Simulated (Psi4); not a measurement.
# CH3BFNO (SMILES NC1(F)BO1): CCSD/6-31G(d) (spherical functions)

Aim: the energy change on altering one bond length of CH3BFNO at CCSD/6-31G* (spherical functions), from 2 runs. 

Program for the calculation: Psi4 1.11.

1 further run of the same task is left out (set aside as unsound or not needed).

## Step 1: The structure to begin with

CH3BFNO: 8 atoms, total charge 0, spin state singlet. SMILES: `NC1(F)BO1`. Geometry: relaxed at PBE0-D4/def2-TZVP. This is one conformer, not always the lowest.

Bond lengths: N1–C2 1.387 Å, C2–F3 1.372 Å, C2–B4 1.510 Å, C2–O5 1.462 Å, B4–O5 1.335 Å, N1–H6 1.009 Å, N1–H7 1.013 Å, B4–H8 1.182 Å. Some angles: N1–C2–F3 113.8°, N1–C2–B4 127.1°, N1–C2–O5 115.3°, F3–C2–B4 118.6°, F3–C2–O5 108.3°, B4–C2–O5 53.3°, C2–B4–O5 61.5°, C2–O5–B4 65.2°, C2–N1–H6 112.2°, C2–N1–H7 112.6°.

## Step 2: A single-point energy at CCSD/6-31G(d) (spherical functions)

job.py

```python
import psi4

psi4.set_memory(1600000000)
psi4.set_num_threads(1)
psi4.set_output_file('output.dat', False)

molecule = psi4.geometry("""
N     -0.81447196     2.17016148     0.34884344
C      0.10223418    -0.11565124    -0.54726469
F      0.23073556    -0.25076666    -3.13373283
B      0.63797154    -2.47024999     0.97339793
O      2.54527212    -0.89384046     0.48244708
H     -2.72026076     2.21116854     0.39948810
H     -0.14229638     3.66909224    -0.63532592
H      0.33485947    -4.42781728     2.00670017
units bohr
symmetry c1
""")

options = {'basis': '6-31G*', 'puream': True, 'e_convergence': 1e-09, 'd_convergence': 1e-08, 'scf_type': 'pk', 'num_frozen_docc': 5}
psi4.set_options(options)

e_tot, wfn = psi4.energy('ccsd', molecule=molecule, return_wfn=True)
print('E =', round(e_tot, 9))
```

Command:

```bash
$ python job.py
```

output.dat:

```text
[...]
  Running in c1 symmetry.
[...]
  Nuclear repulsion =  167.411286307521351
[...]
  Multiplicity = 1
[...]
  Nalpha       = 19
  Nbeta        = 19
[...]
    Number of basis functions: 76
[...]
   @RHF iter   1:  -292.91740678588303   -6.72577e-01   6.41923e-03 DIIS/ADIIS
[...]
   @RHF iter  13:  -293.02462849064932   -1.19371e-12   4.26565e-09 DIIS
[...]
    Orbital Energies [Eh]
    ---------------------
    Doubly Occupied:
       1A    -26.288258     2A    -20.597195     3A    -15.570719
       4A    -11.386028     5A     -7.648267     6A     -1.609469
       7A     -1.416795     8A     -1.211389     9A     -0.873629
      10A     -0.765557    11A     -0.729826    12A     -0.706756
      13A     -0.671144    14A     -0.644707    15A     -0.618206
      16A     -0.557928    17A     -0.528960    18A     -0.444602
      19A     -0.422308
[...]
  @RHF Final Energy:  -293.02462849064932
   => Energetics <=
    Nuclear Repulsion Energy =            167.4112863075213511
    One-Electron Energy =                -735.4883456038696750
    Two-Electron Energy =                 275.0524308056990321
    Total Energy =                       -293.0246284906493202
[...]
 Multipole Moments:
 ------------------------------------------------------------------------------------
     Multipole            Electronic (a.u.)      Nuclear  (a.u.)        Total (a.u.)
 ------------------------------------------------------------------------------------
 L = 1.  Multiply by 2.5417464519 to convert [e a0] to [Debye]
 Dipole X            :          1.0167461           -1.9382319           -0.9214858
 Dipole Y            :         -2.1326980            2.1889004            0.0562024
 Dipole Z            :         -2.0072841            2.2175884            0.2103043
 Magnitude           :                                                    0.9468488
[...]
      * MP2 total energy                      = -293.731552487288468
[...]
      * CCSD total energy                     = -293.755174791507727
```

On the terminal:

```text
E = -293.755174792
```

Run time: 23 s. Hardware: 1 thread of Intel Xeon Platinum 8259CL at 2.50GHz (Skylake/Cascade Lake), shared host; peak memory 0.38 GiB.

## Step 3: The distorted shape

ch3bfno.inp

```
memory 1.6 GB

molecule {
  N     -0.503778     1.329872     0.255742
  C      0.054100    -0.061200    -0.289600
  F      0.122100    -0.132700    -1.658300
  B      0.337600    -1.307200     0.515100
  O      1.346900    -0.473000     0.255300
  H     -1.512278     1.351572     0.282542
  H     -0.148078     2.123072    -0.265058
  H      0.177200    -2.343100     1.061900
  symmetry c1
  no_reorient
  no_com
}

set {
  basis 6-31G*
  puream true
  e_convergence 1e-09
  d_convergence 1e-08
  scf_type pk
  num_frozen_docc 5
}

e_tot, wfn = energy('ccsd', return_wfn=True)
```

Command:

```bash
$ psi4 ch3bfno.inp ch3bfno.out -n 1
```

ch3bfno.out:

```text
[...]
  Running in c1 symmetry.
[...]
  Nuclear repulsion =  162.172174828222012
[...]
  Multiplicity = 1
[...]
  Nalpha       = 19
  Nbeta        = 19
[...]
    Number of basis functions: 76
[...]
   @RHF iter   1:  -292.88376828584467   -9.97298e-01   6.64669e-03 ADIIS/DIIS
[...]
   @RHF iter  13:  -292.99993115661800   -2.50111e-12   5.77217e-09 DIIS
[...]
    Orbital Energies [Eh]
    ---------------------
    Doubly Occupied:
       1A    -26.299895     2A    -20.609870     3A    -15.576656
       4A    -11.405776     5A     -7.657103     6A     -1.615455
       7A     -1.423794     8A     -1.154381     9A     -0.879206
      10A     -0.760086    11A     -0.710648    12A     -0.705052
      13A     -0.664088    14A     -0.650365    15A     -0.613841
      16A     -0.556733    17A     -0.525295    18A     -0.441775
      19A     -0.424378
[...]
  @RHF Final Energy:  -292.99993115661800
   => Energetics <=
    Nuclear Repulsion Energy =            162.1721748282220119
    One-Electron Energy =                -724.9954156862422678
    Two-Electron Energy =                 269.8233097014021951
    Total Energy =                       -292.9999311566180040
[...]
 Multipole Moments:
 ------------------------------------------------------------------------------------
     Multipole            Electronic (a.u.)      Nuclear  (a.u.)        Total (a.u.)
 ------------------------------------------------------------------------------------
 L = 1.  Multiply by 2.5417464519 to convert [e a0] to [Debye]
 Dipole X            :        -17.6110895           16.7752840           -0.8358055
 Dipole Y            :          2.6264277           -2.7228157           -0.0963880
 Dipole Z            :         17.5004415          -17.3379008            0.1625406
 Magnitude           :                                                    0.8569020
[...]
      * MP2 total energy                      = -293.711270973300202
[...]
      * CCSD total energy                     = -293.735484513032816
[...]
```

Wall time 22 s (1 thread of Intel Xeon Platinum 8259CL at 2.50GHz (Skylake/Cascade Lake), shared host); peak memory 0.39 GiB.

## Step 4: What came out

Level: CCSD/6-31G* (spherical functions), 5 core orbitals frozen.

```
                                                         quantity          value
                                        first shape: total energy  -293.75517 Eh
                 first shape: HOMO energy (Hartree–Fock orbitals)      -11.49 eV
                 first shape: LUMO energy (Hartree–Fock orbitals)        3.64 eV
               first shape: HOMO–LUMO gap (Hartree–Fock orbitals)       15.13 eV
         first shape: correlation energy (5 core orbitals frozen)     -730.5 mEh
                                       first shape: T1 diagnostic          0.016
                                    distorted shape: total energy  -293.73548 Eh
             distorted shape: HOMO energy (Hartree–Fock orbitals)      -11.55 eV
             distorted shape: LUMO energy (Hartree–Fock orbitals)        3.47 eV
           distorted shape: HOMO–LUMO gap (Hartree–Fock orbitals)       15.02 eV
     distorted shape: correlation energy (5 core orbitals frozen)     -735.6 mEh
                                   distorted shape: T1 diagnostic          0.016
energy change with the N1–C2 bond stretched from 1.387 to 1.595 Å       0.536 eV
```

**Reading.** With the N1–C2 bond stretched from 1.387 to 1.595 Å the energy rises by 0.54 eV (51.7 kJ/mol). The first shape isn't relaxed at this level, so the change isn't measured from a minimum.
